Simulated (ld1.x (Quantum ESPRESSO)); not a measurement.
# Pseudopotential generation for Os: TM, PBE, part 2 of 2

Do these settings give a usable potential? It is generated, then checked for transferability, scattering, ghosts and hardness.

ld1.x (Quantum ESPRESSO) 7.5; PBE, scalar-relativistic. The steps go on from the part before.

**3. Configuration tests**

Os.test.in

```
 &input
   title='Os', zed=76., rel=1, dft='PBE', iswitch=2,
   config='[Xe] 4f14 5d6 6s0 6p0'
 /
 &test
   file_pseudo='Os.UPF', nconf=8,
   configts(1)='5p6 5d6 6s0 6p0',
   configts(2)='5p6 5d6 6s2 6p0',
   configts(3)='5p6 5d6 6s1 6p0',
   configts(4)='5p6 5d5 6s0 6p0',
   configts(5)='5p6 5d6 6s1.5 6p0',
   configts(6)='5p6 5d5 6s2 6p1',
   configts(7)='5p6 5d7 6s1 6p0',
   configts(8)='5p5 5d6 6s2 6p0'
 /
```

Launch:

```bash
$ ld1.x < Os.test.in > Os.test.out
```

Os.test.out, the pseudopotential blocks:

```text
     ---------------------- Testing the pseudopotential ----------------------

     Os
     scalar relativistic calculation

     atomic number is 76.00   valence charge is 14.00
     dft =PBE   lsd =0 sic =0 latt =0  beta=0.20 tr2=1.0E-14
     mesh =1275 r(mesh) =  98.91557 xmin = -7.00 dx = 0.01250

     n l     nl             e AE (Ry)        e PS (Ry)    De AE-PS (Ry)
     2 1     5P   1( 6.00)       -5.00008       -5.00015        0.00007
     3 2     5D   1( 6.00)       -1.68483       -1.68483        0.00000
     1 0     6S   1( 0.00)       -1.52855       -1.52855        0.00000
     3 1     6P   1( 0.00)       -1.01023       -0.92098       -0.08925  !

     eps = 3.0E-17  iter =  6

     Etot =  -34505.769134 Ry,  -17252.884567 Ha, -469474.905810 eV
     Etotps =  -127.000167 Ry,     -63.500084 Ha,   -1727.925300 eV

     Ekin =      50.737685 Ry,      25.368842 Ha,     690.321370 eV
     Encl =    -172.657383 Ry,     -86.328691 Ha,   -2349.123365 eV
     Ehrt =      91.012394 Ry,      45.506197 Ha,    1238.286697 eV
     Ecxc =     -13.846677 Ry,      -6.923338 Ha,    -188.393633 eV
     Epseu=     -82.246186 Ry,     -41.123093 Ha,   -1119.016370 eV

     ---------------------- End of pseudopotential test ----------------------

     ---------------------- Testing the pseudopotential ----------------------

     Os
     scalar relativistic calculation

     atomic number is 76.00   valence charge is 14.00
     dft =PBE   lsd =0 sic =0 latt =0  beta=0.20 tr2=1.0E-14
     mesh =1275 r(mesh) =  98.91557 xmin = -7.00 dx = 0.01250

     n l     nl             e AE (Ry)        e PS (Ry)    De AE-PS (Ry)
     2 1     5P   1( 6.00)       -3.73661       -3.74697        0.01035  !
     3 2     5D   1( 6.00)       -0.45972       -0.46256        0.00283
     1 0     6S   1( 2.00)       -0.45176       -0.45111       -0.00065
     3 1     6P   1( 0.00)       -0.09329       -0.06371       -0.02958  !

     eps = 5.9E-15  iter = 29

     Etot =  -34507.716204 Ry,  -17253.858102 Ha, -469501.397053 eV
     Etotps =  -128.947183 Ry,     -64.473592 Ha,   -1754.415803 eV
     dEtot_ae =      -1.947070 Ry
     dEtot_ps =      -1.947016 Ry,   Delta E=      -0.000054 Ry

     Ekin =      49.607874 Ry,      24.803937 Ha,     674.949505 eV
     Encl =    -190.897421 Ry,     -95.448710 Ha,   -2597.291721 eV
     Ehrt =     107.174169 Ry,      53.587084 Ha,    1458.178851 eV
     Ecxc =     -14.678930 Ry,      -7.339465 Ha,    -199.717012 eV
     Epseu=     -80.152875 Ry,     -40.076438 Ha,   -1090.535426 eV

     ---------------------- End of pseudopotential test ----------------------

     ---------------------- Testing the pseudopotential ----------------------

     Os
     scalar relativistic calculation

     atomic number is 76.00   valence charge is 14.00
     dft =PBE   lsd =0 sic =0 latt =0  beta=0.20 tr2=1.0E-14
     mesh =1275 r(mesh) =  98.91557 xmin = -7.00 dx = 0.01250

     n l     nl             e AE (Ry)        e PS (Ry)    De AE-PS (Ry)
     2 1     5P   1( 6.00)       -4.33036       -4.33564        0.00528  !
     3 2     5D   1( 6.00)       -1.03916       -1.04056        0.00141
     1 0     6S   1( 1.00)       -0.96585       -0.96547       -0.00039
     3 1     6P   1( 0.00)       -0.52175       -0.46283       -0.05892  !

     eps = 9.1E-15  iter = 39

     Etot =  -34507.012330 Ry,  -17253.506165 Ha, -469491.820349 eV
     Etotps =  -128.243568 Ry,     -64.121784 Ha,   -1744.842626 eV
     dEtot_ae =      -1.243196 Ry
     dEtot_ps =      -1.243401 Ry,   Delta E=       0.000205 Ry

     Ekin =      50.162474 Ry,      25.081237 Ha,     682.495230 eV
     Encl =    -182.297456 Ry,     -91.148728 Ha,   -2480.283250 eV
     Ehrt =      99.279665 Ry,      49.639832 Ha,    1350.768652 eV
     Ecxc =     -14.280538 Ry,      -7.140269 Ha,    -194.296624 eV
     Epseu=     -81.107712 Ry,     -40.553856 Ha,   -1103.526635 eV

     ---------------------- End of pseudopotential test ----------------------

     ---------------------- Testing the pseudopotential ----------------------

     Os
     scalar relativistic calculation

     atomic number is 76.00   valence charge is 14.00
     dft =PBE   lsd =0 sic =0 latt =0  beta=0.20 tr2=1.0E-14
     mesh =1275 r(mesh) =  98.91557 xmin = -7.00 dx = 0.01250

     n l     nl             e AE (Ry)        e PS (Ry)    De AE-PS (Ry)
     2 1     5P   1( 6.00)       -5.97399       -5.99037        0.01639  !
     3 2     5D   1( 5.00)       -2.57129       -2.57929        0.00800  !
     1 0     6S   1( 0.00)       -2.23706       -2.23710        0.00004
     3 1     6P   1( 0.00)       -1.62213       -1.48337       -0.13876  !

     eps = 4.3E-15  iter =  9

     Etot =  -34503.648948 Ry,  -17251.824474 Ha, -469446.059215 eV
     Etotps =  -124.875863 Ry,     -62.437931 Ha,   -1699.022670 eV
     dEtot_ae =       2.120186 Ry
     dEtot_ps =       2.124304 Ry,   Delta E=      -0.004119 Ry

     Ekin =      48.510219 Ry,      24.255109 Ha,     660.015152 eV
     Encl =    -160.287550 Ry,     -80.143775 Ha,   -2180.823210 eV
     Ehrt =      79.878644 Ry,      39.939322 Ha,    1086.804317 eV
     Ecxc =     -12.936390 Ry,      -6.468195 Ha,    -176.008553 eV
     Epseu=     -80.040786 Ry,     -40.020393 Ha,   -1089.010375 eV

     ---------------------- End of pseudopotential test ----------------------

     ---------------------- Testing the pseudopotential ----------------------

     Os
     scalar relativistic calculation

     atomic number is 76.00   valence charge is 14.00
     dft =PBE   lsd =0 sic =0 latt =0  beta=0.20 tr2=1.0E-14
     mesh =1275 r(mesh) =  98.91557 xmin = -7.00 dx = 0.01250

     n l     nl             e AE (Ry)        e PS (Ry)    De AE-PS (Ry)
     2 1     5P   1( 6.00)       -4.02287       -4.03079        0.00792  !
     3 2     5D   1( 6.00)       -0.74007       -0.74222        0.00215
     1 0     6S   1( 1.50)       -0.70182       -0.70129       -0.00053
     3 1     6P   1( 0.00)       -0.29791       -0.25328       -0.04463  !

     eps = 6.9E-15  iter = 31

     Etot =  -34507.428566 Ry,  -17253.714283 Ha, -469497.483529 eV
     Etotps =  -128.659723 Ry,     -64.329862 Ha,   -1750.504710 eV
     dEtot_ae =      -1.659432 Ry
     dEtot_ps =      -1.659556 Ry,   Delta E=       0.000124 Ry

     Ekin =      49.881644 Ry,      24.940822 Ha,     678.674335 eV
     Encl =    -186.744853 Ry,     -93.372427 Ha,   -2540.793169 eV
     Ehrt =     103.294234 Ry,      51.647117 Ha,    1405.389656 eV
     Ecxc =     -14.485867 Ry,      -7.242933 Ha,    -197.090257 eV
     Epseu=     -80.604881 Ry,     -40.302440 Ha,   -1096.685274 eV

     ---------------------- End of pseudopotential test ----------------------

     ---------------------- Testing the pseudopotential ----------------------

     Os
     scalar relativistic calculation

     atomic number is 76.00   valence charge is 14.00
     dft =PBE   lsd =0 sic =0 latt =0  beta=0.20 tr2=1.0E-14
     mesh =1275 r(mesh) =  98.91557 xmin = -7.00 dx = 0.01250

     n l     nl             e AE (Ry)        e PS (Ry)    De AE-PS (Ry)
     2 1     5P   1( 6.00)       -4.05080       -4.11956        0.06876  !
     3 2     5D   1( 5.00)       -0.70918       -0.75999        0.05081  !
     1 0     6S   1( 2.00)       -0.59522       -0.62457        0.02935  !
     3 1     6P   1( 1.00)       -0.17682       -0.15045       -0.02638  !

     eps = 6.0E-15  iter = 40

     Etot =  -34507.267513 Ry,  -17253.633757 Ha, -469495.292301 eV
     Etotps =  -128.445257 Ry,     -64.222629 Ha,   -1747.586751 eV
     dEtot_ae =      -1.498379 Ry
     dEtot_ps =      -1.445090 Ry,   Delta E=      -0.053289 Ry

     Ekin =      47.963591 Ry,      23.981796 Ha,     652.577901 eV
     Encl =    -186.872695 Ry,     -93.436347 Ha,   -2542.532541 eV
     Ehrt =     102.760725 Ry,      51.380363 Ha,    1398.130891 eV
     Ecxc =     -14.188094 Ry,      -7.094047 Ha,    -193.038846 eV
     Epseu=     -78.108785 Ry,     -39.054392 Ha,   -1062.724156 eV

     ---------------------- End of pseudopotential test ----------------------

     ---------------------- Testing the pseudopotential ----------------------

     Os
     scalar relativistic calculation

     atomic number is 76.00   valence charge is 14.00
     dft =PBE   lsd =0 sic =0 latt =0  beta=0.20 tr2=1.0E-14
     mesh =1275 r(mesh) =  98.91557 xmin = -7.00 dx = 0.01250

     n l     nl             e AE (Ry)        e PS (Ry)    De AE-PS (Ry)
     2 1     5P   1( 6.00)       -3.57437       -3.57106       -0.00331
     3 2     5D   1( 7.00)       -0.34575       -0.34377       -0.00198
     1 0     6S   1( 1.00)       -0.39912       -0.40041        0.00129
     3 1     6P   1( 0.00)       -0.07264       -0.05034       -0.02230  !

     eps = 1.8E-15  iter = 33

     Etot =  -34507.692899 Ry,  -17253.846450 Ha, -469501.079967 eV
     Etotps =  -128.923483 Ry,     -64.461741 Ha,   -1754.093344 eV
     dEtot_ae =      -1.923765 Ry
     dEtot_ps =      -1.923316 Ry,   Delta E=      -0.000449 Ry

     Ekin =      51.490075 Ry,      25.745038 Ha,     700.558165 eV
     Encl =    -192.282264 Ry,     -96.141132 Ha,   -2616.133480 eV
     Ehrt =     109.155756 Ry,      54.577878 Ha,    1485.139725 eV
     Ecxc =     -14.944571 Ry,      -7.472286 Ha,    -203.331250 eV
     Epseu=     -82.342479 Ry,     -41.171240 Ha,   -1120.326503 eV

     ---------------------- End of pseudopotential test ----------------------

     ---------------------- Testing the pseudopotential ----------------------

     Os
     scalar relativistic calculation

     atomic number is 76.00   valence charge is 14.00
     dft =PBE   lsd =0 sic =0 latt =0  beta=0.20 tr2=1.0E-14
     mesh =1275 r(mesh) =  98.91557 xmin = -7.00 dx = 0.01250

     n l     nl             e AE (Ry)        e PS (Ry)    De AE-PS (Ry)
     2 1     5P   1( 5.00)       -4.66496       -4.70165        0.03669  !
     3 2     5D   1( 6.00)       -1.26416       -1.27989        0.01573  !
     1 0     6S   1( 2.00)       -1.06114       -1.05596       -0.00518  !
     3 1     6P   1( 0.00)       -0.57353       -0.49761       -0.07593  !

     eps = 3.4E-16  iter = 26

     Etot =  -34503.532921 Ry,  -17251.766461 Ha, -469444.480588 eV
     Etotps =  -124.736049 Ry,     -62.368024 Ha,   -1697.120401 eV
     dEtot_ae =       2.236213 Ry
     dEtot_ps =       2.264118 Ry,   Delta E=      -0.027906 Ry

     Ekin =      48.817210 Ry,      24.408605 Ha,     664.191981 eV
     Encl =    -180.128674 Ry,     -90.064337 Ha,   -2450.775456 eV
     Ehrt =      95.534771 Ry,      47.767386 Ha,    1299.816778 eV
     Ecxc =     -13.728233 Ry,      -6.864116 Ha,    -186.782120 eV
     Epseu=     -75.231124 Ry,     -37.615562 Ha,   -1023.571583 eV

     ---------------------- End of pseudopotential test ----------------------
```

The tests as a table, with energies relative to 5p6 5d6 6s0 6p0.

```tsv
valence configuration	charge	ΔE all-electron (eV)	error AE − PS (meV)
5p6 5d6 6s2 6p0	0	-26.491	-0.7
5p6 5d6 6s1 6p0	+1	-16.915	+2.8
5p6 5d5 6s0 6p0	+3	28.847	-56
5p6 5d6 6s1.5 6p0	+0.5	-22.578	+1.7
5p6 5d5 6s2 6p1	0	-20.386	-725
5p6 5d7 6s1 6p0	0	-26.174	-6.1
5p5 5d6 6s2 6p0	+1	30.425	-380
```

**4. Logarithmic derivatives**

Taken from the files of the generation run. The phase is arctan(r·u′/u) with u = r·R, unwrapped, with energies in Ry. A pole is an energy at which the radial function vanishes at the test radius. The pseudo phase is shifted by a multiple of π to meet the all-electron one at the reference energy. Levels narrower than the energy grid can be missing from the poles. The last column is the largest difference on the grid between −1 and +1 Ry.

```tsv
channel	radius (bohr)	reference (Ry)	poles AE	poles PS	window around the reference with phases within 0.05 rad (Ry)	largest difference near zero (rad)
s	2.31	-1.53	2.20	1.38	below 1.1	0.042
p	2.31	-5.00	-4.83, 4.40	-4.83	below -2.3	1.318
d	2.31	-1.68	-0.87	-0.83	below 0.7	0.056
```

Phases (rad) along the scan:

```tsv
E (Ry)	p AE	p PS	s AE	s PS
-7.00	1.356	1.361	1.385	1.365
-6.48	1.333	1.339	1.367	1.352
-5.96	1.290	1.299	1.349	1.336
-5.44	1.133	1.149	1.329	1.317
-4.92	-1.485	-1.484	1.304	1.293
-4.40	-1.713	-1.704	1.273	1.262
-3.88	-1.772	-1.758	1.230	1.219
-3.36	-1.815	-1.793	1.167	1.156
-2.84	-1.858	-1.825	1.065	1.055
-2.32	-1.912	-1.861	0.875	0.867
-1.80	-1.988	-1.906	0.454	0.452
-1.28	-2.110	-1.965	-0.351	-0.354
-0.76	-2.339	-2.049	-0.964	-0.981
-0.24	-2.828	-2.182	-1.236	-1.261
0.28	-3.604	-2.412	-1.371	-1.404
0.80	-4.120	-2.835	-1.452	-1.494
1.32	-4.360	-3.449	-1.506	-1.563
1.84	-4.486	-3.939	-1.547	-1.627
2.36	-4.564	-4.212	-1.580	-1.705
2.88	-4.617	-4.364	-1.609	-1.839
3.40	-4.656	-4.458	-1.636	-2.280
3.92	-4.688	-4.522	-1.663	-3.957
4.44	-4.715	-4.568	-1.692	-4.439
4.96	-4.739	-4.603	-1.726	-4.571
```

**5. Plane-wave convergence, by spherical Bessel functions**

A separate test, outside the generator: the pseudo-atom's Hamiltonian at the reference potential is diagonalised in spherical Bessel functions j_l(qr) that vanish at 20 bohr, with q² up to the cutoff.

All-electron valence levels (Ry): 5p -5.0001, 6p -1.0102, 5d -1.6848, 6s -1.5286. The lowest levels of each channel (Ry) by cutoff; the last column sums, over occupied levels, occupation times the distance from the level at 400 Ry. A positive value at high cutoff is not a bound level.

```tsv
cutoff (Ry)	p #1	p #2	d #1	s #1	f #1	Σ f·Δε (mRy)
8	-3.7081	-0.8588	-1.0218	-1.5137	-0.3028	11730.4
18	-4.7785	-0.9154	-1.5618	-1.5268	-0.3031	2068.2
30	-4.8200	-0.9171	-1.6784	-1.5276	-0.3031	1119.4
50	-4.9684	-0.9199	-1.6847	-1.5284	-0.3031	190.7
70	-4.9936	-0.9208	-1.6848	-1.5285	-0.3031	39.0
110	-4.9979	-0.9209	-1.6848	-1.5285	-0.3031	13.6
120	-4.9990	-0.9210	-1.6848	-1.5285	-0.3031	6.8
160	-4.9999	-0.9210	-1.6848	-1.5285	-0.3031	1.1
200	-5.0000	-0.9210	-1.6848	-1.5285	-0.3031	0.5
260	-5.0001	-0.9210	-1.6848	-1.5285	-0.3031	0.1
400	-5.0001	-0.9210	-1.6848	-1.5285	-0.3031	0.0
```

The sum stays within 10 mRy from 120 Ry and within 1 mRy from 200 Ry. The sum leaves out empty levels, which can need more. Ghost test: no level below the all-electron spectrum of its channel (p, d, s, f tested).

**6. Summary of results**

The summary covers parts 1 to 2.

| quantity | value |
| --- | --- |
| cutoffs for 10 and 1 mRy, occupied levels | 120 Ry and 200 Ry |
| bound ghosts | none found |
| largest test error (AE − PS) | -725 meV, for 5p6 5d5 6s2 6p1 |
| largest phase difference near zero energy, channels read | 1.318 rad |

**Reading.** The worst unpolarised test, 5p6 5d5 6s2 6p1, is off by 725 meV on 20.4 eV; by total energies transferability rates as poor. By its cutoff, 120 Ry for the looser tolerance, it is hard. The slowest occupied level is 5p: taken alone it needs 140 Ry to come within 1 mRy, against 40 Ry for 5d. No bound ghost shows below the valence levels. Of the channels read, p scatters worst near zero energy, by up to 1.32 rad. In the s channel the atom's pole at 2.20 Ry sits lower, at 1.38 Ry, in the pseudo curve. Note that the frozen 4f shell (-69 eV) lies hardly deeper, if at all, than the valence 5p shell (-68 eV).

Time and hardware: the calculation behind this needed 2.1 s on one thread of Arm Neoverse V1. The machine was shared, so the time is rough.
